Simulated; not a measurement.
# Li2AuCl3: one candidate of a structure search, part 3 of 3

Aim: relax a trial structure of Li2AuCl3 and see where it ends.

DFT PBE, scalar-relativistic, plane waves, PAW. Earlier steps stand in the parts before.

### 5 Spin check on a coarse mesh

input.yaml reads:

```yaml
crystal:
  lattice:
    - [4.9386316307, 0.0, 0.0]
    - [0.0, 4.9386316307, 0.0]
    - [0.0, 0.0, 8.6012484279]
  atoms:
    - { symbol: Li, position: [0.0, 0.0, 0.7908911175] }
    - { symbol: Li, position: [0.0, 0.0, 0.2091088825] }
    - { symbol: Au, position: [0.0, 0.0, 0.5], spin: 1.0 }
    - { symbol: Cl, position: [0.0, 0.5, 0.5] }
    - { symbol: Cl, position: [0.5, 0.0, 0.5] }
    - { symbol: Cl, position: [0.5, 0.5, 0.0] }
basis:
  ecutwfc: 420
kpoints:
  mp_grid: { grid: [4, 4, 2] }
hamiltonian:
  xc: pbe
scf:
  occupations: { method: gaussian, width: 0.1 }
  lower_state_search: "off"
output:
  forces: true
  stress: true
  eigenvalues: true
  populations: true
magnetization:
  spin_polarized: true
```

The run is started by

```
> dft run input.yaml --threads 1 --pin off --max-ram 2048MiB --backend cpu --events-out ev --progress --plain --runs-dir out
```

Output, cut to the lines that bear on the results:

```text
[...]
SCF converged after 14 iterations
Magnetization: 0.0000 μB (23.0000 up, 23.0000 down)
Absolute magnetization: 0.0000 μB (∫|ρ↑−ρ↓|, with the PAW one-centre terms)
Spin contamination: 0.0000 ħ² per cell (⟨S²⟩ above its minimum at these occupations)
[...]
        0.000000       0.117026       0.000000
        0.000000       0.000000       0.158627
  P = ⅓ Tr σ = 0.1309 GPa (1.309 kbar)
--- Band table (eV; the first three rows and the last of 24) ---
[...]
--- Löwdin populations: 6 sites ---
  site symbol       q [e]    m [muB]
     0     Li      2.2355     0.0000
     1     Li      2.2355     0.0000
     2     Au     18.6036     0.0000
     3     Cl      7.4559    -0.0000
     4     Cl      7.4559    -0.0000
     5     Cl      7.7389     0.0000
  spilling = 0.005974 (of n_electrons = 46.000000)
```

Wall time 11 s (1 thread of Arm Neoverse V2, shared host); peak memory 0.48 GiB.

Per atom:

| atom | Löwdin electrons |
| --- | --- |
| Li1 | 2.24 |
| Li2 | 2.24 |
| Au3 | 18.60 |
| Cl4 | 7.46 |
| Cl5 | 7.46 |
| Cl6 | 7.74 |

The Löwdin counts miss 0.27 of the 46 electrons, which the atomic orbitals do not span, so they are no charges.

The same cell is solved with trial moments on Au. The largest site moment that stays is 0.00 μB and the cell's total 0.00 μB. The workflow keeps spin only above 0.25 μB on a site, so the next run goes without spin.

### 6 Full relaxation

The end of the coarse run is made exact in the group found at a tolerance of 0.06 Å and reduced to its primitive cell.

input.yaml reads:

```yaml
crystal:
  lattice:
    - [4.9386316307, 0.0, 0.0]
    - [0.0, 4.9386316307, 0.0]
    - [0.0, 0.0, 8.6012484279]
  atoms:
    - { symbol: Li, position: [0.0, 0.0, 0.7908911175] }
    - { symbol: Li, position: [0.0, 0.0, 0.2091088825] }
    - { symbol: Au, position: [0.0, 0.0, 0.5] }
    - { symbol: Cl, position: [0.0, 0.5, 0.5] }
    - { symbol: Cl, position: [0.5, 0.0, 0.5] }
    - { symbol: Cl, position: [0.5, 0.5, 0.0] }
basis:
  ecutwfc: 420
kpoints:
  mp_grid: { grid: [8, 8, 6] }
hamiltonian:
  xc: pbe
scf:
  occupations: { method: gaussian, width: 0.1 }
output:
  forces: true
  stress: true
  eigenvalues: true
relax:
  adjacent_minimum: "off"
  f_tol: 0.01
  max_steps: 80
  cell: { stress_tol: 0.05 }
```

The run is started by

```
> dft run input.yaml --threads 1 --pin off --max-ram 2048MiB --backend cpu --events-out ev --progress --plain --runs-dir out
```

Output:

```text
Warning: RAYON_NUM_THREADS=1 ignored (pool sized by the plan → 1); use --threads N
[... 10 set-up lines as earlier in the session ...]
Crystal: 6 atoms, lattice volume = 209.785 Å³
Basis set: ecut = 420 eV, 4121 PW (Γ), exchange–correlation on 72×72×120 points (8 copies of the dense FFT grid, shifted against one another)
Bands: 29, of which v1, the nominal top of the filled ones, is band 23 counted from 1 (22 counted from 0)
[... 1 set-up line as earlier in the session ...]
Space group: P4/mmm (ITA 123), of the structure as read, at distance tolerance 5.9e-5 Å
k-points: 60 of 384
[... 10 set-up lines as earlier in the session ...]
SCF iter   1: F=—  HF=-16800.380373 eV  |F-HF|=—  |Δ(HF+E_count)|=         —  Δρ=3.19e-3  dr2=3.93e-2  ethr=1.77e-3  ⟨swp⟩=6.9  Hψ=7947  notcnv=0
preconditioner: auto → Resta (q_TF=auto, 2.119 Å⁻¹)  ε∞=4.0  [insulator: Δε(μ)=0.621 eV  Ē_g=8.624 eV  σ=0.100 eV  W_gap=1.00  n_scr=36 (ndim 8)  ℏωp=14.9 eV  f_vac=0.354  D(μ)=0.00/eV (n_scr^D=0)  ε∞_Penn≈4.0]
SCF iter   2: F=—  HF=-16800.372231 eV  |F-HF|=—  |Δ(HF+E_count)|=   8.14e-3  Δρ=1.16e-3  dr2=5.51e-3  ethr=8.54e-5  ⟨swp⟩=2.1  Hψ=3047  notcnv=0  defer=2
SCF iter   3: F=—  HF=-16800.371770 eV  |F-HF|=—  |Δ(HF+E_count)|=   4.61e-4  Δρ=5.06e-4  dr2=1.89e-3  ethr=1.20e-5  ⟨swp⟩=2.4  Hψ=2723  notcnv=0  defer=2
SCF iter   4: F=—  HF=-16800.371577 eV  |F-HF|=—  |Δ(HF+E_count)|=   1.93e-4  Δρ=1.70e-4  dr2=2.98e-4  ethr=4.11e-6  ⟨swp⟩=2.1  Hψ=2265  notcnv=0  defer=3
SCF iter   5: F=—  HF=-16800.371486 eV  |F-HF|=—  |Δ(HF+E_count)|=   9.12e-5  Δρ=8.88e-5  dr2=4.48e-5  ethr=6.48e-7  ⟨swp⟩=2.6  Hψ=2460  notcnv=0  defer=3
SCF iter   6: F=—  HF=-16800.371443 eV  |F-HF|=—  |Δ(HF+E_count)|=   4.23e-5  Δρ=2.81e-5  dr2=3.77e-6  ethr=9.73e-8  ⟨swp⟩=2.0  Hψ=2545  notcnv=0  defer=42
SCF iter   7: F=—  HF=-16800.371447 eV  |F-HF|=—  |Δ(HF+E_count)|=   3.41e-6  Δρ=9.72e-6  dr2=4.45e-7  ethr=8.20e-9  ⟨swp⟩=2.0  Hψ=2673  notcnv=0  defer=44
SCF iter   8: F=-16800.371447 eV  HF=-16800.371447 eV  |F-HF|=3.67e-8  |Δ(HF+E_count)|=   3.54e-7  Δρ=3.72e-6  dr2=5.62e-8  ethr=2.17e-10  ⟨swp⟩=10.1  Hψ=7854  notcnv=0
SCF 1 converged in 8 iterations: F = -16800.371447 eV  dr2 = 5.62e-8
relax step   1: F+E_penalty+E_count = -16800.37144707 eV  Δ(F+E_penalty+E_count) = +0.000e0 eV  max|allowed force component| = 2.834e-2 eV/Å  Δτ_max = 0.0000 Å  P = +0.018 GPa  Ω = 209.785 Å³  (8 SCF iters, dr2 threshold 1.00e-7 eV, accepted)
Crystal: 6 atoms, lattice volume = 210.105 Å³
Basis set: ecut = 420 eV, 4113 PW (Γ), exchange–correlation on 72×72×120 points (8 copies of the dense FFT grid, shifted against one another)
[... 2 set-up lines as earlier in the session ...]
iter 1 solved again at ethr=2.69e-7 eV; its pass at ethr=3.10e-3 eV (dr2=1.24e-4 eV) is discarded
SCF iter   1: F=—  HF=-16800.372384 eV  |F-HF|=—  |Δ(HF+E_count)|=         —  Δρ=1.65e-4  dr2=9.01e-5  ethr=2.69e-7  ⟨swp⟩=3.0  Hψ=8933  notcnv=0
preconditioner: auto → Resta (q_TF=auto, 2.118 Å⁻¹)  ε∞=4.0  [insulator: Δε(μ)=0.591 eV  Ē_g=8.684 eV  σ=0.100 eV  W_gap=1.00  n_scr=36 (ndim 8)  ℏωp=14.9 eV  f_vac=0.353  D(μ)=0.00/eV (n_scr^D=0)  ε∞_Penn≈4.0]
SCF iter   2: F=—  HF=-16800.372306 eV  |F-HF|=—  |Δ(HF+E_count)|=   7.81e-5  Δρ=7.90e-5  dr2=2.03e-5  ethr=1.96e-7  ⟨swp⟩=2.4  Hψ=2584  notcnv=0
SCF iter   3: F=—  HF=-16800.372303 eV  |F-HF|=—  |Δ(HF+E_count)|=   2.61e-6  Δρ=2.20e-5  dr2=2.35e-6  ethr=4.42e-8  ⟨swp⟩=2.7  Hψ=2861  notcnv=0
SCF iter   4: F=—  HF=-16800.372304 eV  |F-HF|=—  |Δ(HF+E_count)|=   6.05e-7  Δρ=1.17e-5  dr2=4.41e-7  ethr=5.12e-9  ⟨swp⟩=2.1  Hψ=2542  notcnv=0
SCF iter   5: F=-16800.372304 eV  HF=-16800.372304 eV  |F-HF|=6.96e-8  |Δ(HF+E_count)|=   1.18e-7  Δρ=4.14e-6  dr2=6.70e-8  ethr=2.71e-10  ⟨swp⟩=6.3  Hψ=7107  notcnv=0
SCF 2 converged in 5 iterations: F = -16800.372304 eV  dr2 = 6.70e-8
relax step   2: F+E_penalty+E_count = -16800.37230381 eV  Δ(F+E_penalty+E_count) = -8.567e-4 eV  max|allowed force component| = 2.471e-3 eV/Å  Δτ_max = 0.0027 Å  P = +0.033 GPa  Ω = 210.105 Å³  energy of the carried Pulay correction = -1.308e-5 eV  (5 SCF iters, dr2 threshold 1.25e-7 eV, accepted)
Crystal: 6 atoms, lattice volume = 210.765 Å³
Basis set: ecut = 420 eV, 4153 PW (Γ), exchange–correlation on 72×72×120 points (8 copies of the dense FFT grid, shifted against one another)
iter 1 solved again at ethr=4.02e-7 eV; its pass at ethr=3.10e-3 eV (dr2=1.85e-4 eV) is discarded
SCF iter   1: F=—  HF=-16800.372492 eV  |F-HF|=—  |Δ(HF+E_count)|=         —  Δρ=2.13e-4  dr2=8.99e-5  ethr=4.02e-7  ⟨swp⟩=3.0  Hψ=8406  notcnv=0
preconditioner: auto → Resta (q_TF=auto, 2.117 Å⁻¹)  ε∞=4.0  [insulator: Δε(μ)=0.594 eV  Ē_g=8.682 eV  σ=0.100 eV  W_gap=1.00  n_scr=36 (ndim 8)  ℏωp=14.9 eV  f_vac=0.354  D(μ)=0.00/eV (n_scr^D=0)  ε∞_Penn≈4.0]
SCF iter   2: F=—  HF=-16800.372438 eV  |F-HF|=—  |Δ(HF+E_count)|=   5.42e-5  Δρ=1.11e-4  dr2=2.23e-5  ethr=1.95e-7  ⟨swp⟩=2.2  Hψ=2177  notcnv=0
SCF iter   3: F=—  HF=-16800.372458 eV  |F-HF|=—  |Δ(HF+E_count)|=   2.02e-5  Δρ=3.34e-5  dr2=4.49e-6  ethr=4.84e-8  ⟨swp⟩=2.0  Hψ=1974  notcnv=0
SCF iter   4: F=—  HF=-16800.372481 eV  |F-HF|=—  |Δ(HF+E_count)|=   2.28e-5  Δρ=1.21e-5  dr2=7.15e-7  ethr=9.76e-9  ⟨swp⟩=2.3  Hψ=2598  notcnv=0
SCF iter   5: F=—  HF=-16800.372481 eV  |F-HF|=—  |Δ(HF+E_count)|=   4.89e-7  Δρ=8.85e-6  dr2=3.01e-7  ethr=1.55e-9  ⟨swp⟩=2.1  Hψ=2746  notcnv=0
SCF iter   6: F=-16800.372481 eV  HF=-16800.372481 eV  |F-HF|=2.18e-10  |Δ(HF+E_count)|=  9.20e-10  Δρ=2.04e-6  dr2=1.81e-8  ethr=4.34e-11  ⟨swp⟩=4.0  Hψ=7546  notcnv=0
SCF 3 converged in 6 iterations: F = -16800.372481 eV  dr2 = 1.81e-8
relax step   3: F+E_penalty+E_count = -16800.37248144 eV  Δ(F+E_penalty+E_count) = -1.776e-4 eV  max|allowed force component| = 3.554e-3 eV/Å  Δτ_max = 0.0048 Å  P = +0.029 GPa  Ω = 210.765 Å³  energy of the carried Pulay correction = -3.996e-5 eV  (6 SCF iters, dr2 threshold 2.00e-8 eV, accepted)
[... 1 set-up line as earlier in the session ...]
iter 1 solved again at ethr=3.05e-7 eV; its pass at ethr=3.10e-3 eV (dr2=1.40e-4 eV) is discarded
SCF iter   1: F=—  HF=-16800.371444 eV  |F-HF|=—  |Δ(HF+E_count)|=         —  Δρ=6.16e-5  dr2=4.94e-7  ethr=3.05e-7  ⟨swp⟩=3.0  Hψ=12285  notcnv=0
preconditioner: auto → Resta (q_TF=auto, 2.117 Å⁻¹)  ε∞=4.0  [insulator: Δε(μ)=0.595 eV  Ē_g=8.678 eV  σ=0.100 eV  W_gap=1.00  n_scr=36 (ndim 8)  ℏωp=14.9 eV  f_vac=0.355  D(μ)=0.00/eV (n_scr^D=0)  ε∞_Penn≈4.0]
SCF iter   2: F=—  HF=-16800.372243 eV  |F-HF|=—  |Δ(HF+E_count)|=   7.99e-4  Δρ=3.10e-5  dr2=1.09e-7  ethr=1.07e-9  ⟨swp⟩=2.0  Hψ=2882  notcnv=0
SCF iter   3: F=—  HF=-16800.372440 eV  |F-HF|=—  |Δ(HF+E_count)|=   1.97e-4  Δρ=1.68e-5  dr2=4.51e-8  ethr=2.37e-10  ⟨swp⟩=2.0  Hψ=2865  notcnv=0
SCF iter   4: F=—  HF=-16800.372521 eV  |F-HF|=—  |Δ(HF+E_count)|=   8.10e-5  Δρ=1.16e-6  dr2=4.24e-9  ethr=9.81e-11  ⟨swp⟩=2.0  Hψ=2880  notcnv=0
SCF iter   5: F=—  HF=-16800.372521 eV  |F-HF|=—  |Δ(HF+E_count)|=   1.95e-7  Δρ=7.58e-7  dr2=2.40e-9  ethr=9.21e-12  ⟨swp⟩=2.0  Hψ=2570  notcnv=0
SCF iter   6: F=—  HF=-16800.372521 eV  |F-HF|=—  |Δ(HF+E_count)|=   3.94e-9  Δρ=2.91e-7  dr2=3.74e-10  ethr=5.22e-12  ⟨swp⟩=2.0  Hψ=2516  notcnv=0
SCF iter   7: F=-16800.372521 eV  HF=-16800.372521 eV  |F-HF|=2.55e-11  |Δ(HF+E_count)|=   4.43e-9  Δρ=6.08e-8  dr2=1.63e-11  ethr=1.00e-12  ⟨swp⟩=3.5  Hψ=6990  notcnv=0
SCF 4 converged in 7 iterations: F = -16800.372521 eV  dr2 = 1.63e-11
relax step   4: F+E_penalty+E_count = -16800.37252121 eV  Δ(F+E_penalty+E_count) = -3.977e-5 eV  max|allowed force component| = 3.529e-3 eV/Å  Δτ_max = 0.0000 Å  P = +0.029 GPa  Ω = 210.765 Å³  stress off target by 3.49e-2 GPa  SCF on the basis re-selected at this cell (its energy is not comparable with the rows above)  (7 SCF iters)
basis re-selected at this cell: Δ(F+E_penalty+E_count) = -3.977e-5 eV, ΔP = +0.000 GPa vs the last step (what re-selecting the basis moved, of the pressure what is left beyond the Pulay correction that the steps carried, after the strain that the cell walked since its last selection, with what the two solves' SCF thresholds leave and, on support functions, any second-order correction that the steps lacked; it is no measure of the basis error at this ecutwfc). This SCF's stress stands 3.49e-2 GPa from its target on what of the cell is left free (relax.cell.stress_tol is 5.00e-2 GPa) and its largest allowed force component is 3.53e-3 eV/Å (relax.f_tol is 1.00e-2 eV/Å): within both
SCF converged after 7 iterations
Free energy (F): -16800.372521 eV
Harris-Foulkes:  -16800.372521 eV  (|F-HF|=2.55e-11)
Internal energy: -16800.372521 eV  (E = F + TS)
E sigma→0 (E₀):  -16800.372521 eV
Entropy (-TS):   -0.000001 eV (-0.000 meV/atom)
Fermi energy:    1.965785 eV
--- Per-component energies (eV) ---
  E_band       = -858.960566
  E_kinetic    = 1127.593689
  E_local      = -6637.801657  (includes V_loc(G=0)·N_el)
  E_nonlocal   = 92.827801
  E_hartree    = 2801.053638
  E_xc         = -568.576073
  E_vxc        = -665.698644  (∫ρ·V_xc dr)
  E_paw        = -11726.377006  (= ΣΔE_a)
  E_vpaw       = -377.990712  (= ΣTr[D̂ρ^β])
  E_aug_tail   = 0.001739  (compensation charges beyond the density's cutoff)
  E_ewald      = -1889.094652
  E_smearing   = -0.000001  (= −TS)
  E_closure    = 0.000000  (closes the sum)
  Σ components = -16800.372521   (vs F -16800.372521, Δ=0.00e0)
--- Forces (eV/Å), atoms counted from 1 ---
  atom   1  Li     0.00000000     0.00000000     0.00352908
  atom   2  Li     0.00000000     0.00000000    -0.00352908
  atom   3  Au     0.00000000    -0.00000000     0.00000000
  atom   4  Cl    -0.00000000     0.00000000     0.00000000
  atom   5  Cl    -0.00000000    -0.00000000     0.00000000
  atom   6  Cl    -0.00000000     0.00000000     0.00000000
  max |Σ_I F_I| component: 1.87e-30 eV/Å
--- Stress (GPa, compression-positive) ---
        0.034892       0.000000       0.000000
        0.000000       0.034892       0.000000
        0.000000       0.000000       0.016632
  P = ⅓ Tr σ = 0.0288 GPa (0.288 kbar)
--- Band table (eV; the first three rows and the last of 60) ---
  k-point 0: bands = ["-103.9225", "-55.4905", "-55.3404", "-55.3404", "-47.1844", "-47.1836", "-14.0671", "-13.5014", "-12.0772", "-3.1142", "-3.1142", "-2.9739", "-2.6006", "-2.6006", "-2.4589", "-2.2941", "-1.8259", "-1.2215", "-0.7632", "-0.7632", "-0.3754", "-0.3754", "-0.3331", "0.7139", "2.6191", "4.4223", "6.5400", "7.0595", "7.0595"]
  k-point 1: bands = ["-103.9225", "-55.4905", "-55.3404", "-55.3404", "-47.1844", "-47.1837", "-14.0671", "-13.5014", "-12.0773", "-3.1141", "-3.1141", "-2.9744", "-2.6007", "-2.6007", "-2.4589", "-2.2889", "-1.8259", "-1.2216", "-0.7628", "-0.7628", "-0.3759", "-0.3759", "-0.3512", "0.7252", "2.6239", "4.4949", "6.1560", "7.0494", "7.0494"]
  k-point 2: bands = ["-103.9225", "-55.4905", "-55.3404", "-55.3404", "-47.1842", "-47.1838", "-14.0671", "-13.5014", "-12.0774", "-3.1139", "-3.1139", "-2.9754", "-2.6010", "-2.6010", "-2.4589", "-2.2785", "-1.8259", "-1.2219", "-0.7621", "-0.7621", "-0.3864", "-0.3768", "-0.3768", "0.7467", "2.6333", "4.7050", "5.6236", "7.0337", "7.0337"]
  k-point 59: bands = ["-103.9225", "-55.4905", "-55.3405", "-55.3405", "-47.1841", "-47.1839", "-13.5276", "-13.5276", "-12.0507", "-5.8217", "-5.1503", "-3.7475", "-3.3354", "-3.3354", "-2.8819", "-0.7079", "-0.7079", "-0.3831", "-0.3831", "-0.3644", "-0.1799", "-0.0853", "2.8625", "3.0075", "3.9991", "5.2271", "5.2271", "6.0314", "6.1357"]
--- Relaxed structure (3 steps of the walk, 3 accepted, 1 SCFs on fresh bases) ---
  F+E_penalty+E_count = -16800.37252121 eV   max|allowed force component| = 3.529e-3 eV/Å   (the final SCF, on the basis selected at the relaxed cell)
  cell:  # Å, volume = 210.7650 Å³
    - [4.93331110246091, 3.5016300561736946e-35, 0.0]
    - [3.5016300561736946e-35, 4.93331110246091, 0.0]
    - [0.0, 0.0, 8.660070527506255]
  atoms:
    - { symbol: Li, position: [3.903532151223241e-37, -1.904162024986947e-38, 0.7906470552852105] }
    - { symbol: Li, position: [2.9514511387297678e-37, -5.712486074960842e-38, 0.20935294471478935] }
    - { symbol: Au, position: [-9.044769618687998e-37, 1.9041620249869468e-38, 0.5] }
    - { symbol: Cl, position: [1.304350987116059e-36, 0.5, 0.5] }
    - { symbol: Cl, position: [0.5, 7.616648099947834e-38, 0.5] }
    - { symbol: Cl, position: [0.5, 0.5, 0.0] }
```

Wall time 67 s (1 thread of Arm Neoverse V2, shared host); peak memory 0.6 GiB.

Step by step:

| step | energy from step 1 (eV/cell) | largest force component (eV/Å) | pressure (GPa) | volume (Å³) |
| --- | --- | --- | --- | --- |
| 1 | 0.0000 | 0.0283 | 0.02 | 209.79 |
| 2 | -0.0009 | 0.0025 | 0.03 | 210.11 |
| 3 | -0.0010 | 0.0036 | 0.03 | 210.76 |
| 4 | -0.0011 | 0.0035 | 0.03 | 210.76 |

Step 1 is the start. Step 4 repeats the geometry before it on a plane-wave basis chosen anew for that cell, so its energy need not be comparable with the rows above.

|  | before | after | change |
| --- | --- | --- | --- |
| a (Å) | 4.939 | 4.933 | -0.1 % |
| b (Å) | 4.939 | 4.933 | -0.1 % |
| c (Å) | 8.601 | 8.660 | +0.7 % |
| volume (Å³/atom) | 34.96 | 35.13 | +0.5 % |
| shortest distance (Å) | 2.469 | 2.467 | -0.1 % |
| space group (0.01 Å) | P4/mmm | P4/mmm | same |

Forces and stress were held to the start's 16 operations: a distortion of lower symmetry was not tested.

### 7 Summary of results

This closing draws on all 3 parts. Changes of volume or cell count from the first structure of part 1.

| quantity | value |
| --- | --- |
| symmetry at the end (tolerance 0.05 Å) | space group P4/mmm (No. 123) |
| conventional cell | a = 4.933 Å, b = 4.933 Å, c = 8.660 Å, α = 90.00°, β = 90.00°, γ = 90.00° |
| volume | 35.13 Å³/atom |
| energy over the elements (uncorrected; H, N, O, F and Cl as molecules) | -0.56 eV/atom |
| gap on the mesh | none (metal) |

What this shows: The space group P4/mmm (No. 123) is kept, and the volume per atom grows by 33.8 % from the first guess. It lies below the elements, which doesn't yet make it stable: competing phases were not computed in this session. No finished test with a distortion of lower symmetry is shown, so the end may be a saddle point. Spin-orbit coupling is left out, which matters for the bands of Au. Other magnetic orders were not searched.
